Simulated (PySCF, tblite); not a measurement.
# C₇H₇F: changes of charge

Wanted: changes of charge for C₇H₇F (`FCc1ccccc1`).

Programs: tblite 0.8.0 and PySCF 2.14.0, with routines of our own; each step states its level. All values are computed. Atoms count from 0.

### 1 The starting structure

15 atoms, charge 0, multiplicity 1; geometry from: start built from the parent or by distance geometry.

### 2 Geometry optimisation with GFN2-xTB

The job: settings as JSON, then the geometry in Å.

```
{"job": {"kind": "relax", "xc": "GFN2-xTB", "basis": "xTB"}, "charge": 0, "multiplicity": 1}
F      2.556100    -0.608900     1.410400
C      2.160000     0.031300     0.195700
C      0.699500     0.042500     0.079800
C     -0.086700     1.108400     0.534500
C     -1.476800     1.064000     0.406100
C     -2.052200    -0.022000    -0.256900
C     -1.258700    -1.067500    -0.741000
C      0.124100    -1.038800    -0.566700
H      2.577100    -0.504600    -0.673500
H      2.549700     1.072200     0.322000
H      0.388100     1.935400     1.051800
H     -2.077400     1.889300     0.775700
H     -3.105600    -0.104100    -0.388700
H     -1.705400    -1.931100    -1.245300
H      0.699600    -1.850300    -0.947700
```

On the command line:

```
$ OMP_NUM_THREADS=1 python redox_run.py task.json out
```

This one command runs all jobs of the session in turn.

What it wrote:

```text
step      E/eV     max force
  0    -633.04386    1.720
  1    -633.13614    0.745
  2    -633.16548    0.598
  3    -633.18727    0.404
  4    -633.20017    0.292
  5    -633.20629    0.254
  6    -633.21141    0.289
  7    -633.21567    0.227
  8    -633.21787    0.135
  9    -633.21888    0.080
 10    -633.21963    0.105
 11    -633.22035    0.097
 12    -633.22083    0.056
 13    -633.22114    0.060
 14    -633.22150    0.076
 15    -633.22199    0.096
 16    -633.22245    0.070
 17    -633.22272    0.040
 18    -633.22287    0.038
 19    -633.22299    0.046
 20    -633.22313    0.045
 21    -633.22324    0.026
 22    -633.22331    0.024
 23    -633.22335    0.016
 24    -633.22337    0.015
 25    -633.22339    0.010
```

Step by step:

```tsv
step	energy from step 0 (eV)	largest force (eV/Å)
0	0.0000	1.7198
1	-0.0923	0.7453
2	-0.1216	0.5981
3	-0.1434	0.4040
4	-0.1563	0.2920
5	-0.1624	0.2536
6	-0.1676	0.2886
7	-0.1718	0.2275
8	-0.1740	0.1354
9	-0.1750	0.0797
10	-0.1758	0.1047
11	-0.1765	0.0975
12	-0.1770	0.0563
13	-0.1773	0.0600
14	-0.1776	0.0764
15	-0.1781	0.0960
16	-0.1786	0.0701
17	-0.1789	0.0397
18	-0.1790	0.0383
19	-0.1791	0.0463
20	-0.1793	0.0451
21	-0.1794	0.0265
22	-0.1794	0.0236
23	-0.1795	0.0156
24	-0.1795	0.0151
25	-0.1795	0.0097
```

Close pairs (by a distance rule), those that changed most:

```tsv
bond	before (Å)	after (Å)	change (Å)
F0–C1	1.429	1.382	-0.047
C1–C2	1.465	1.503	+0.038
C1–H9	1.119	1.095	-0.024
C6–H13	1.095	1.080	-0.015
C5–H12	1.065	1.080	+0.015
C7–H14	1.065	1.080	+0.015
C5–C6	1.399	1.385	-0.014
C3–C4	1.397	1.384	-0.013
```

The final coordinates are the input of the step that follows.

### 3 Infrared spectrum with GFN2-xTB

The job: settings as JSON, then the geometry in Å.

```
{"job": {"kind": "ir", "xc": "GFN2-xTB", "basis": "xTB"}, "charge": 0, "multiplicity": 1}
F      2.546936    -0.600737     1.379826
C      2.188646     0.060399     0.220363
C      0.696510     0.036664     0.041116
C     -0.087218     1.072874     0.531627
C     -1.462538     1.039228     0.383352
C     -2.065992    -0.032151    -0.252885
C     -1.291145    -1.074672    -0.732373
C      0.084151    -1.040788    -0.586209
H      2.703041    -0.455725    -0.597366
H      2.568697     1.082374     0.320652
H      0.382822     1.906982     1.032219
H     -2.063426     1.850373     0.766911
H     -3.139074    -0.056429    -0.372422
H     -1.758524    -1.916343    -1.221611
H      0.688287    -1.856068    -0.957022
```

What it wrote:

```text
mode    cm-1     km/mol
  1     -25.3      3.92
  2     130.6      2.80
  3     298.4      3.55
  4     325.8      1.13
  5     370.2      0.00
  6     473.4      0.38
  7     568.2     10.09
  8     591.8      0.04
  9     672.8      6.69
 10     756.2     29.55
 11     823.0      5.04
 12     876.7      0.05
 13     904.4      1.16
 14     928.8      0.01
 15     933.9      0.04
 16     952.5      0.63
 17     983.6     19.24
 18    1007.1     68.15
 19    1084.6      0.02
 20    1124.7      0.13
 21    1182.2      0.00
 22    1197.6      0.53
 23    1199.6      4.30
 24    1227.2      1.57
 25    1289.2      0.06
 26    1311.5     11.64
 27    1325.6      0.27
 28    1441.4      0.08
 29    1444.5      0.24
 30    1478.6      0.04
 31    1594.8      0.03
 32    1604.3      0.07
 33    2942.4     27.17
 34    2947.9     31.82
 35    3076.3      3.75
 36    3077.1      2.57
 37    3082.7     30.56
 38    3089.5     89.60
 39    3096.3     30.69
ZPE 307.685  H(298)-E 328.343  G(298)-E 225.174 kJ/mol  S 346.03 J/(mol K)
```

The strongest bands and the atoms that carry them (share of the mass-weighted mode):

```tsv
cm⁻¹	km/mol	atoms
756	29.6	H12 18 %, H11 14 %, C2 14 %, H13 14 %
984	19.2	C7 24 %, C3 24 %, C1 14 %, C5 12 %
1007	68.2	C1 43 %, F0 29 %
2942	27.2	H8 83 %
2948	31.8	H9 84 %, H8 11 %
3083	30.6	H12 36 %, H14 29 %, H10 24 %
3090	89.6	H11 33 %, H13 31 %, H14 16 %, H10 13 %
3096	30.7	H12 33 %, H11 25 %, H13 24 %
```

### 4 Geometry optimisation at PBE0-D3(BJ)/def2-SVP

Settings changed since step 3:

```diff
@@ -1,2 +1,2 @@
-{"job": {"kind": "ir", "xc": "GFN2-xTB", "basis": "xTB"}, "charge": 0, "multiplicity": 1}
+{"job": {"xc": "PBE0", "basis": "def2-SVP", "d3": "d3bj", "grid": 1, "kind": "geom"}, "charge": 0, "multiplicity": 1}
 F      2.546936    -0.600737     1.379826
```

What it wrote:

```text
step   0  E = -370.11481770  max force = 0.014075
step   1  E = -370.11636408  max force = 0.002334
step   2  E = -370.11639295  max force = 0.000161
step   3  E = -370.11639516  max force = 0.000132
optimisation converged
```

Wall time 35 s (1 thread of Arm Neoverse V1, shared host); peak memory 0.59 GiB.

Relaxation path:

```tsv
step	energy from step 0 (eV)	largest force component (eV/Å)
0	0.0000	0.7238
1	-0.0421	0.1200
2	-0.0429	0.0083
3	-0.0429	0.0068
```

Distances of close pairs at the start and the end, largest changes first:

```tsv
bond	before (Å)	after (Å)	change (Å)
C7–H14	1.080	1.094	+0.013
C3–H10	1.080	1.094	+0.013
C4–H11	1.080	1.093	+0.013
C6–H13	1.080	1.093	+0.013
C5–H12	1.080	1.093	+0.013
C5–C6	1.385	1.395	+0.010
C3–C4	1.384	1.393	+0.010
C2–C7	1.389	1.399	+0.010
```

The end geometry stands in the next job.

```tsv
at the end point	value
point group (found at 0.08 Å tolerance)	C1
rotational constants (GHz, main isotopes)	4.708, 1.434, 1.188
dipole moment (D)	1.78
```

### 5 Harmonic vibrations (C7H7F): PBE0-D3(BJ)/def2-SVP

The job: settings as JSON, then the geometry in Å.

```
{"job": {"xc": "PBE0", "basis": "def2-SVP", "d3": "d3bj", "grid": 2, "kind": "hessian"}, "charge": 0, "multiplicity": 1}
F      2.513094    -0.673416     1.412058
C      2.193144     0.032846     0.274141
C      0.710902     0.036490     0.047704
C     -0.081073     1.086501     0.521591
C     -1.464771     1.061965     0.359169
C     -2.071953    -0.019709    -0.276827
C     -1.291653    -1.074348    -0.750737
C      0.091011    -1.044546    -0.587559
H      2.714144    -0.437552    -0.576722
H      2.571068     1.062289     0.388690
H      0.393709     1.933718     1.024308
H     -2.072285     1.890151     0.731509
H     -3.156727    -0.040418    -0.405771
H     -1.763856    -1.922904    -1.251372
H      0.701804    -1.872371    -0.958386
```

What it wrote:

```text
coarse grid: 13032 points
cycle   1  E = -370.0080602846  dE =  1.125e+00  |g| = 5.133e-01  |ddm| = 4.583e+00
cycle   2  E = -369.9827373567  dE =  2.532e-02  |g| = 6.669e-01  |ddm| = 1.262e+00
cycle   3  E = -370.0611465608  dE = -7.841e-02  |g| = 6.264e-02  |ddm| = 6.911e-01
cycle   4  E = -370.0617713504  dE = -6.248e-04  |g| = 3.448e-02  |ddm| = 1.065e-01
cycle   5  E = -370.0620619526  dE = -2.906e-04  |g| = 1.104e-02  |ddm| = 5.143e-02
cycle   6  E = -370.0620933067  dE = -3.135e-05  |g| = 3.228e-03  |ddm| = 1.499e-02
cycle   7  E = -370.0620960861  dE = -2.779e-06  |g| = 4.489e-04  |ddm| = 3.869e-03
final grid: 127664 points
cycle   8  E = -370.1164032659  dE = -2.699e-05  |g| = 7.627e-03  |ddm| = 3.893e-02
cycle   9  E = -370.1163991991  dE =  4.067e-06  |g| = 9.212e-03  |ddm| = 1.893e-02
cycle  10  E = -370.1164178404  dE = -1.864e-05  |g| = 1.021e-03  |ddm| = 1.015e-02
cycle  11  E = -370.1164180374  dE = -1.970e-07  |g| = 1.865e-04  |ddm| = 1.175e-03
cycle  12  E = -370.1164180431  dE = -5.629e-09  |g| = 9.061e-05  |ddm| = 2.805e-04
cycle  13  E = -370.1164180453  dE = -2.191e-09  |g| = 2.440e-05  |ddm| = 1.301e-04
cycle  14  E = -370.1164180454  dE = -1.559e-10  |g| = 6.442e-06  |ddm| = 3.442e-05
cycle  15  E = -370.1164180454  dE = -1.205e-11  |g| = 8.407e-07  |ddm| = 6.982e-06
converged SCF energy = -370.1164180454

mode    cm-1
  1     -38.2
  2     136.9
  3     321.4
  4     335.3
  5     417.3
  6     502.3
  7     608.9
  8     632.6
  9     720.3
 10     781.1
 11     846.6
 12     865.6
 13     949.0
 14     997.1
 15    1003.3
 16    1019.7
 17    1027.7
 18    1061.2
 19    1100.1
 20    1114.0
 21    1171.2
 22    1191.4
 23    1257.6
 24    1264.0
 25    1339.9
 26    1404.3
 27    1421.2
 28    1491.5
 29    1494.3
 30    1543.7
 31    1673.6
 32    1696.9
 33    3062.0
 34    3124.1
 35    3198.6
 36    3201.0
 37    3211.1
 38    3220.7
 39    3229.9
ZPE 321.053  H(298)-E 340.934  G(298)-E 239.354 kJ/mol  S 340.70 J/(mol K)
```

Wall time 8.6 min (1 thread of Arm Neoverse V1, shared host); peak memory 2.1 GiB.

Zero-point energy 321.05 kJ/mol (xTB gave 307.69). The log holds an imaginary mode, so this geometry is no minimum and the value is not that of one.

### 6 Single point (C₇H₇F): wB97X-D3(BJ)/ma-def2-TZVP

Geometry: PBE0-D3(BJ)/def2-SVP.

Settings changed since step 5:

```diff
@@ -1,2 +1,2 @@
-{"job": {"xc": "PBE0", "basis": "def2-SVP", "d3": "d3bj", "grid": 2, "kind": "hessian"}, "charge": 0, "multiplicity": 1}
+{"job": {"kind": "sp", "xc": "wB97X", "basis": "ma-def2-TZVP", "d3": "d3bj", "grid": 2}, "charge": 0, "multiplicity": 1}
 F      2.513094    -0.673416     1.412058
```

What it wrote:

```text
coarse grid: 13032 points
cycle   1  E = -371.0334309616  dE =  1.617e+00  |g| = 5.473e-01  |ddm| = 3.758e+00
cycle   2  E = -371.0457752219  dE = -1.234e-02  |g| = 5.865e-01  |ddm| = 1.064e+00
cycle   3  E = -371.0943665002  dE = -4.859e-02  |g| = 4.927e-02  |ddm| = 4.083e-01
cycle   4  E = -371.0948832038  dE = -5.167e-04  |g| = 2.199e-02  |ddm| = 1.363e-01
cycle   5  E = -371.0949903775  dE = -1.072e-04  |g| = 5.233e-03  |ddm| = 3.598e-02
cycle   6  E = -371.0949971369  dE = -6.759e-06  |g| = 1.259e-03  |ddm| = 1.058e-02
final grid: 127664 points
cycle   7  E = -371.0767108957  dE = -6.537e-05  |g| = 4.733e-03  |ddm| = 1.060e-01
cycle   8  E = -371.0767121401  dE = -1.244e-06  |g| = 4.091e-03  |ddm| = 1.254e-02
cycle   9  E = -371.0767145478  dE = -2.408e-06  |g| = 5.525e-04  |ddm| = 3.053e-03
cycle  10  E = -371.0767145949  dE = -4.714e-08  |g| = 1.914e-04  |ddm| = 1.158e-03
cycle  11  E = -371.0767146039  dE = -8.955e-09  |g| = 3.489e-05  |ddm| = 3.534e-04
converged SCF energy = -371.0767146039
```

Run time: 28 s. Hardware: 1 thread of Arm Neoverse V1, shared host; peak memory 1.4 GiB.

### 7 Single point (C₇H₇F+ (doublet)): wB97X-D3(BJ)/ma-def2-TZVP

Geometry: PBE0-D3(BJ)/def2-SVP, that of another charge or spin state.

Settings changed since step 6:

```diff
@@ -1,2 +1,2 @@
-{"job": {"kind": "sp", "xc": "wB97X", "basis": "ma-def2-TZVP", "d3": "d3bj", "grid": 2}, "charge": 0, "multiplicity": 1}
+{"job": {"kind": "sp", "xc": "wB97X", "basis": "ma-def2-TZVP", "d3": "d3bj", "grid": 2}, "charge": 1, "multiplicity": 2}
 F      2.513094    -0.673416     1.412058
```

What it wrote:

```text
final grid: 127664 points
cycle   1  E = -370.7301635115  dE = -1.978e-09  |g| = 2.835e-05  |ddm| = 5.864e-05
converged SCF energy = -370.7301635115
```

Wall time 4 min (1 thread of Arm Neoverse V1, shared host); peak memory 1.7 GiB.

### 8 Optimising the geometry with GFN2-xTB

This step treats C7H7F+ (doublet), labelled `FC[C]1C=CC=C[CH+]1` (the label fixes atoms and charge, not where charge and spin sit).

The job: settings as JSON, then the geometry in Å.

```
{"job": {"kind": "relax", "xc": "GFN2-xTB", "basis": "xTB"}, "charge": 1, "multiplicity": 2}
F      2.529300    -0.679500     1.406800
C      2.182400     0.041500     0.251100
C      0.728400     0.028900     0.050900
C     -0.083600     1.101100     0.501000
C     -1.468000     1.058100     0.370500
C     -2.083000    -0.021400    -0.285600
C     -1.291200    -1.068500    -0.761700
C      0.102500    -1.035500    -0.582500
H      2.723200    -0.444400    -0.578000
H      2.561700     1.059600     0.394000
H      0.386800     1.929800     1.017400
H     -2.080700     1.883400     0.731400
H     -3.167900    -0.038100    -0.389200
H     -1.756400    -1.924800    -1.260200
H      0.694300    -1.855400    -0.957900
```

What it wrote:

```text
step      E/eV     max force
  0    -618.94233    1.331
  1    -618.99429    0.372
  2    -619.00768    0.312
  3    -619.01694    0.358
  4    -619.03793    0.453
  5    -619.05019    0.375
  6    -619.07207    0.485
  7    -619.08417    0.457
  8    -619.09976    0.303
  9    -619.10771    0.263
 10    -619.11666    0.311
 11    -619.12397    0.327
 12    -619.13040    0.199
 13    -619.13511    0.181
 14    -619.13833    0.165
 15    -619.14085    0.150
 16    -619.14363    0.149
 17    -619.14673    0.132
 18    -619.14952    0.144
 19    -619.15205    0.134
 20    -619.15531    0.187
 21    -619.16011    0.237
 22    -619.16631    0.255
 23    -619.17309    0.197
 24    -619.17883    0.169
 25    -619.18389    0.181
 26    -619.19012    0.238
 27    -619.19797    0.260
 28    -619.20725    0.410
 29    -619.20065    0.587
 30    -619.22580    0.259
 31    -619.23542    0.231
 32    -619.25267    0.215
 33    -619.25948    0.269
 34    -619.27460    0.379
 35    -619.28551    0.261
 36    -619.29643    0.417
 37    -619.30654    0.382
 38    -619.31687    0.250
 39    -619.32678    0.352
 40    -619.33064    0.147
 41    -619.33454    0.163
 42    -619.34006    0.164
 43    -619.34311    0.118
 44    -619.34698    0.119
 45    -619.35000    0.132
 46    -619.35303    0.148
 47    -619.35569    0.242
 48    -619.35944    0.142
 49    -619.36318    0.124
 50    -619.36624    0.129
 51    -619.36971    0.179
 52    -619.37241    0.164
 53    -619.37456    0.103
 54    -619.37626    0.094
 55    -619.37769    0.073
 56    -619.37863    0.072
 57    -619.37934    0.070
 58    -619.37988    0.055
 59    -619.38036    0.037
 60    -619.38069    0.042
 61    -619.38094    0.051
 62    -619.38121    0.051
 63    -619.38156    0.049
 64    -619.38197    0.043
 65    -619.38241    0.053
 66    -619.38286    0.047
 67    -619.38334    0.050
 68    -619.38375    0.038
 69    -619.38400    0.035
 70    -619.38413    0.031
 71    -619.38426    0.026
 72    -619.38439    0.022
 73    -619.38448    0.025
 74    -619.38453    0.021
 75    -619.38456    0.019
 76    -619.38459    0.019
 77    -619.38464    0.018
 78    -619.38468    0.013
 79    -619.38471    0.012
 80    -619.38474    0.013
 81    -619.38478    0.014
 82    -619.38483    0.017
 83    -619.38487    0.015
 84    -619.38490    0.010
```

Hardware: 1 thread of Arm Neoverse V1, shared host.

Step by step: (not every step is listed)

```tsv
step	energy from step 0 (eV)	largest force (eV/Å)
0	0.0000	1.3309
1	-0.0520	0.3723
2	-0.0654	0.3121
3	-0.0746	0.3585
4	-0.0956	0.4525
5	-0.1079	0.3752
6	-0.1297	0.4851
7	-0.1418	0.4572
8	-0.1574	0.3031
15	-0.1985	0.1500
22	-0.2240	0.2550
29	-0.2583	0.5866
36	-0.3541	0.4172
43	-0.4008	0.1183
50	-0.4239	0.1289
57	-0.4370	0.0701
64	-0.4396	0.0431
71	-0.4419	0.0259
78	-0.4424	0.0133
79	-0.4424	0.0118
80	-0.4424	0.0129
81	-0.4425	0.0144
82	-0.4425	0.0169
83	-0.4425	0.0148
84	-0.4426	0.0095
```

Distances of close pairs at the start and the end, largest changes first:

```tsv
bond	before (Å)	after (Å)	change (Å)
F0–C1	1.406	1.348	-0.058
C6–C7	1.406	1.375	-0.030
C2–C7	1.388	1.413	+0.025
C3–C4	1.391	1.373	-0.018
C6–H13	1.095	1.080	-0.015
C1–C2	1.468	1.478	+0.011
C4–H11	1.089	1.080	-0.010
C1–H9	1.096	1.105	+0.009
```

The next job starts from the end point, and lists it.

### 9 Harmonic vibrations with GFN2-xTB

The job: settings as JSON, then the geometry in Å.

```
{"job": {"kind": "ir", "xc": "GFN2-xTB", "basis": "xTB"}, "charge": 1, "multiplicity": 2}
F      2.731262    -1.177579     0.181087
C      2.147942     0.028654     0.328509
C      0.700946     0.028628     0.025973
C     -0.057423     1.192544     0.309137
C     -1.426716     1.147766     0.215519
C     -2.052333    -0.014772    -0.258799
C     -1.314055    -1.177612    -0.523259
C      0.057907    -1.141044    -0.436874
H      2.663699     0.730143    -0.358759
H      2.375118     0.388284     1.347983
H      0.440471     2.094585     0.632472
H     -2.016945     2.015805     0.469014
H     -3.108265     0.008322    -0.497070
H     -1.815405    -2.080893    -0.837777
H      0.651528    -2.008156    -0.689184
```

What it wrote:

```text
mode    cm-1     km/mol
  1      78.2     12.64
  2     156.7     15.13
  3     201.4      2.59
  4     328.4      1.91
  5     339.1     57.53
  6     409.4     11.22
  7     461.1      0.86
  8     515.6     97.83
  9     566.8      4.77
 10     690.3     24.44
 11     721.9      7.82
 12     793.0     12.33
 13     812.4     20.77
 14     893.0     60.53
 15     918.6      2.45
 16     922.0      3.83
 17     958.6      6.60
 18    1033.2     10.39
 19    1088.2     89.16
 20    1105.0     15.06
 21    1110.0      8.87
 22    1141.8      4.67
 23    1164.8     20.07
 24    1190.4     13.43
 25    1229.3     41.12
 26    1250.2     67.84
 27    1306.0    116.73
 28    1323.1      0.79
 29    1349.7     29.97
 30    1391.3     21.41
 31    1425.9     23.82
 32    1524.5      1.21
 33    2767.4     63.67
 34    2840.4     99.05
 35    3057.6     56.45
 36    3083.6      2.00
 37    3088.7     14.21
 38    3098.0     25.34
 39    3099.3     16.54
ZPE 295.686  H(298)-E 317.393  G(298)-E 211.469 kJ/mol  S 355.27 J/(mol K)
```

Hardware: 1 thread of Arm Neoverse V1, shared host.

Which atoms move in the most intense modes:

```tsv
cm⁻¹	km/mol	atoms
339	57.5	C2 19 %, H12 18 %, C5 17 %, C4 13 %
516	97.8	C2 22 %, H8 13 %, H12 12 %
893	60.5	H12 21 %, C5 14 %, H10 12 %, H14 12 %
1088	89.2	C1 31 %, F0 25 %, H12 11 %
1250	67.8	H9 21 %, C1 12 %, H8 11 %, H10 10 %
1306	116.7	H9 40 %, H8 31 %, C1 11 %
2767	63.7	H8 85 %
2840	99.0	H9 86 %
```

### 10 Optimising the geometry at PBE0-D3(BJ)/def2-SVP

This step treats C7H7F+ (doublet), labelled `FC[C]1C=CC=C[CH+]1` (the label fixes atoms and charge, not where charge and spin sit).

Settings changed since step 9:

```diff
@@ -1,2 +1,2 @@
-{"job": {"kind": "ir", "xc": "GFN2-xTB", "basis": "xTB"}, "charge": 1, "multiplicity": 2}
+{"job": {"xc": "PBE0", "basis": "def2-SVP", "d3": "d3bj", "grid": 1, "kind": "geom"}, "charge": 1, "multiplicity": 2}
 F      2.731262    -1.177579     0.181087
```

What it wrote:

```text
step   0  E = -369.78734318  max force = 0.015882
step   1  E = -369.79087797  max force = 0.013386
step   2  E = -369.79139747  max force = 0.003116
step   3  E = -369.79144944  max force = 0.000739
step   4  E = -369.79145708  max force = 0.000197
optimisation converged
```

Run time: 80 s. Hardware: 1 thread of Arm Neoverse V1, shared host; peak memory 0.87 GiB.

Relaxation path:

```tsv
step	energy from step 0 (eV)	largest force component (eV/Å)
0	0.0000	0.8167
1	-0.0962	0.6883
2	-0.1103	0.1602
3	-0.1117	0.0380
4	-0.1119	0.0101
```

Distances of close pairs at the start and the end, largest changes first:

```tsv
bond	before (Å)	after (Å)	change (Å)
C5–C6	1.403	1.425	+0.023
C2–C3	1.418	1.438	+0.020
C4–C5	1.403	1.421	+0.018
C2–C7	1.413	1.427	+0.015
C3–H10	1.080	1.093	+0.014
C6–H13	1.080	1.092	+0.012
C4–H11	1.080	1.092	+0.012
C5–H12	1.083	1.094	+0.011
```

The end geometry stands in the next job.

```tsv
at the end point	value
point group (found at 0.08 Å tolerance)	Cs
rotational constants (GHz, main isotopes)	4.777, 1.486, 1.141
⟨S²⟩	0.766
```

(Part 1 of 2 ends here.)
